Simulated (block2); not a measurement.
# DMRG/STO-6G run of KF (SMILES [F][K])

Aim: the vertical ionisation energy of KF at DMRG/STO-6G, from 2 runs. 

The results are computed with block2 0.5.4.

4 further runs of the same task are left out: 4 set aside as unsound or not needed. Runs told in other sessions of the task aren't counted.

**1. Starting point**

KF: 2 atoms, total charge 0, spin state singlet. SMILES: `[F][K]`. The shape is that of a PBE0-D4/def2-TZVP optimisation.

Bond lengths: F1–K2 2.188 Å.

**2. A single-point energy at DMRG/STO-6G**

prepare.py reads:

```python
from pyscf import ao2mo, cc, dft, gto, mcscf, mp, scf
from pyscf.tools import fcidump

geom = [
    ("F", (0.946100, -0.362400, 0.470400)),
    ("K", (-0.916600, 0.302200, -0.466300)),
]
mol = gto.M(
    atom=geom,
    basis="sto-6g",
    verbose=3,
    max_memory=2000,
)
print("nao = %d" % (mol.nao))
mf = scf.RHF(mol)
mf.conv_tol = 1e-10
mf.max_cycle = 200
mf.kernel()
if not mf.converged:
    mf = mf.newton().run(mf.mo_coeff, mf.mo_occ)
print("E(HF) = %.10f" % (mf.e_tot))
# MP2, CCSD and CCSD(T) with the same frozen core
ref = mf
pt = mp.MP2(ref, frozen=6).run()
mycc = cc.CCSD(ref, frozen=6)
mycc.max_cycle = 150
mycc.kernel()
print(f"E(MP2) = {pt.e_tot:.10f}")
if mycc.converged:
    print(f"CCSD total energy = {mycc.e_tot:.10f}")
    print(f"E(CCSD(T)) = {mycc.e_tot + mycc.ccsd_t():.10f}")
    print(f"T1 diagnostic = {mycc.get_t1_diagnostic():.4f}")
# a few density functionals on the same geometry and basis
ks = dft.RKS(mol, xc="hse06").set(conv_tol=1e-9, verbose=3).run()
if ks.converged:
    print(f"E(HSE06) = {ks.e_tot:.8f}")
ks = dft.RKS(mol, xc="pbe0").set(conv_tol=1e-9, verbose=3).run()
if ks.converged:
    print("E(PBE0) = %.8f" % (ks.e_tot))
ks = dft.RKS(mol, xc="b3lyp").set(conv_tol=1e-9, verbose=3).run()
if ks.converged:
    print(f"E(B3LYP) = {ks.e_tot:.8f}")
ks = dft.RKS(mol, xc="tpssh").set(conv_tol=1e-9, verbose=3).run()
if ks.converged:
    print(f"E(TPSSh) = {ks.e_tot:.8f}")
# rotate to MP2 natural orbitals
occ_no, mo = mcscf.addons.make_natural_orbitals(mp.MP2(mf, frozen=6).run())
mf.mo_coeff = mo
# FCIDUMP for the DMRG program
cas = mcscf.CASCI(mf, 12, 16)
h1, ecore = cas.get_h1eff()
fcidump.from_integrals("FCIDUMP", h1, cas.get_h2eff(), 12, 16, nuc=ecore, ms=0)
# FCI check
ci = mcscf.CASCI(mf, 12, (8, 8))
ci.fix_spin_(ss=0)
ci.fcisolver.conv_tol = 1e-10
ci.fcisolver.max_cycle = 200
ci.kernel()
print(f"FCI energy = {ci.e_tot:.10f}")
```

dmrg.conf reads:

```
sym c1
orbitals FCIDUMP
nelec 16
spin 0
irrep 1
occ 2 2 2 2 2 2 2 2 0 0 0 0
cbias 0.2
schedule
0 75 1E-08 1E-04
2 100 1E-08 1E-05
6 100 1E-09 0.0
end
maxiter 12
sweep_tol 1E-06
gaopt default
mem 1g
num_thrds 1
prefix ./tmp
outputlevel 1
```

Run with:

```sh
python prepare.py && block2main dmrg.conf
```

The program printed:

```text
$ python prepare.py
nao = 18
converged SCF energy = -696.095926709748
E(HF) = -696.0959267097
E(RMP2) = -696.143366327647  E_corr = -0.0474396178991488
E(SCS-RMP2) = -696.144256004182  E_corr = -0.0483292944347696
E(CCSD) = -696.1547351338736  E_corr = -0.05880842412589739
E(MP2) = -696.1433663276
CCSD total energy = -696.1547351339
CCSD(T) correction = -0.0124341182628917
E(CCSD(T)) = -696.1671692521
T1 diagnostic = 0.0497
converged SCF energy = -696.987925886473
E(HSE06) = -696.98792589
converged SCF energy = -696.960533630549
E(PBE0) = -696.96053363
converged SCF energy = -697.203738533764
E(B3LYP) = -697.20373853
converged SCF energy = -697.242930309113
E(TPSSh) = -697.24293031
E(RMP2) = -696.143366327647  E_corr = -0.0474396178991488
E(SCS-RMP2) = -696.144256004182  E_corr = -0.0483292944347696
CASCI E = -696.166190159502  E(CI) = -66.4886067592047  S^2 = 0.0000000
FCI energy = -696.1661901595

$ block2main dmrg.conf

********************************** INPUT START **********************************
sym                                                             c1
orbitals                                                   FCIDUMP
nelec                                                           16
spin                                                             0
irrep                                                            1
occ                                        2 2 2 2 2 2 2 2 0 0 0 0
cbias                                                          0.2
maxiter                                                         12
sweep_tol                                                    1E-06
gaopt                                                      default
mem                                                             1g
num_thrds                                                        1
prefix                                                       ./tmp
outputlevel                                                      1
schedule                  Sweep   0-   1 : Mmps =    75 Noise =    0.0001 DavTol =     1e-08
                          Sweep   2-   5 : Mmps =   100 Noise =     1e-05 DavTol =     1e-08
                          Sweep   6-  11 : Mmps =   100 Noise =         0 DavTol =     1e-09
********************************** INPUT END   **********************************

SPIN ADAPTED - REAL DOMAIN - DOUBLE PREC
qc mpo type =  QCTypes.Conventional
 UseMainStack = 0 MinDiskUsage = 1 MinMemUsage = 0 IBuf = 0 OBuf = 0
 FPCompression: prec = 1.00e-16 chunk = 1024
 IMain = 0 B / 66.8 MB DMain = 0 B / 343 MB ISeco = 0 B / 28.6 MB DSeco = 0 B / 515 MB
 OpenMP = 1 TBB = 0 BLIS = 0 MKL = NONE  SeqType = Tasked AlignType = None MKLIntLen = 4
 THREADING = 2 layers : Global | Operator BatchedGEMM
 NUMBER : Global = 1 Operator = 1 Quanta = 0 MKL = 1
 COMPLEX = 1 SINGLE-PREC = 1 KSYMM = 0
using gaopt reorder =  [ 5  6  1  7 10  8  3  2  0  4  9 11]
read integral finished 1.1944849747233093
integral sym error =            0
MinMPOMemUsage =  False
MPS =  CCRRRRRRRRRR 0 2 < N=16 S=0 PG=0 >
GS INIT MPS BOND DIMS =       1     3    10    35    80    85    85    83    80    35    10     3     1
pre-mpo memory usage =  155 MB
build mpo start ...
build mpo finished ... Tread = 0.000 Twrite = 0.000 T = 0.007
simpl mpo start ...
simpl mpo finished ... Tread = 0.000 Twrite = 0.000 T = 0.022
GS MPO BOND DIMS =      17    24    35    50    69    92    69    50    35    24    17     1
build 1pdm mpo 1.2452782168984413
build identity mpo 1.2462057881057262
memory usage =  165 MB
para mpo finished 1.2467144499532878
env init finished 1.340906416065991

Sweep =    0 | Direction =  forward | Bond dimension =   75 | Noise =  1.00e-04 | Dav threshold =  1.00e-08
Time elapsed =      3.151 | E =    -696.1496533627 | DW = 5.45962e-06

Sweep =    1 | Direction = backward | Bond dimension =   75 | Noise =  1.00e-04 | Dav threshold =  1.00e-08
Time elapsed =      4.052 | E =    -696.1657971013 | DE = -1.61e-02 | DW = 5.09222e-06

Sweep =    2 | Direction =  forward | Bond dimension =  100 | Noise =  1.00e-05 | Dav threshold =  1.00e-08
Time elapsed =      4.904 | E =    -696.1661795362 | DE = -3.82e-04 | DW = 7.01648e-07

Sweep =    3 | Direction = backward | Bond dimension =  100 | Noise =  1.00e-05 | Dav threshold =  1.00e-08
Time elapsed =      5.619 | E =    -696.1661844684 | DE = -4.93e-06 | DW = 7.76306e-07

Sweep =    4 | Direction =  forward | Bond dimension =  100 | Noise =  1.00e-05 | Dav threshold =  1.00e-08
Time elapsed =      6.307 | E =    -696.1661847328 | DE = -2.64e-07 | DW = 8.22100e-07

Sweep =    5 | Direction = backward | Bond dimension =  100 | Noise =  1.00e-05 | Dav threshold =  1.00e-08
Time elapsed =      6.991 | E =    -696.1661849265 | DE = -1.94e-07 | DW = 7.62353e-07

Sweep =    6 | Direction =  forward | Bond dimension =  100 | Noise =  0.00e+00 | Dav threshold =  1.00e-09
Time elapsed =      7.722 | E =    -696.1661852507 | DE = -3.24e-07 | DW = 6.84881e-07

Final canonical form =  LLLLLLLLLLLC 10
DMRG Energy = -696.166185250674516
```

Wall time 23 s (1 thread of Arm Neoverse V2, shared host); peak memory 0.19 GiB.

[end of part 1 of 2]
